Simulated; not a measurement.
Task: a rigid scan of one bond angle of AlClH2Se, SMILES [Cl][AlH][SeH], with the program's Python interface. Give the script and its output. Use (for the species named): CAM-B3LYP, def2-SVP basis, multiplicity 1.

```xyz
5

Cl   -2.2586   -0.1623   -0.9439
Al   -0.4720   -0.4341    0.2298
Se    1.0342    1.3867    0.5547
H    -0.0795   -1.8580    0.8480
H     1.8258    0.9941   -0.7299
```

The script, `run_bend.py`:
```python
"""Energy of AlClH2Se against one bond angle."""

import dft as az
from ase import Atoms


def main() -> None:
    atoms = Atoms(["Cl", "Al", "Se", "H", "H"], positions=[
        [-2.2586, -0.1623, -0.9439],
        [-0.472, -0.4341, 0.2298],
        [1.0342, 1.3867, 0.5547],
        [-0.0795, -1.858, 0.848],
        [1.8258, 0.9941, -0.7299],
    ])

    # relax first, so that the scan starts from a minimum
    first = (
        az.Crystal.molecule_from_ase(atoms).calculation()
        .basis(gaussian="def2-SVP")
        .functional("CAM-B3LYP")
        .relax(force_tolerance=0.02, max_steps=80)
    )
    atoms.positions = first.run(threads=1, pin="off").report["positions_ang"]

    rows = []
    for angle in [90, 100, 110, 120, 135, 150, 165, 179]:
        bent = atoms.copy()
        bent.set_angle(1, 2, 4, angle, indices=[4])
        base = (
            az.Crystal.molecule_from_ase(bent).calculation()
            .basis(gaussian="def2-SVP")
            .functional("CAM-B3LYP")
        )
        rows.append((angle, base.run(threads=1, pin="off").report["free_energy_ev"]))
    floor = min(e for _, e in rows)
    for angle, e in rows:
        print(f"angle Al1-Se2-H4 = {angle:3d} deg   {1000 * (e - floor):9.1f} meV")


if __name__ == "__main__":
    main()
```

```console
$ python run_bend.py
angle Al1-Se2-H4 =  90 deg         0.0 meV
angle Al1-Se2-H4 = 100 deg        27.6 meV
angle Al1-Se2-H4 = 110 deg       137.5 meV
angle Al1-Se2-H4 = 120 deg       321.5 meV
angle Al1-Se2-H4 = 135 deg       705.3 meV
angle Al1-Se2-H4 = 150 deg      1146.3 meV
angle Al1-Se2-H4 = 165 deg      1518.0 meV
angle Al1-Se2-H4 = 179 deg      1664.3 meV
```

The scan is rigid, and the energies are electronic, in a modest basis. The zero is the lowest point of the grid, which needn't be the minimum. Timing: 88 s on 1 thread of Arm Neoverse V1 (shared host), peak memory 0.28 GiB.
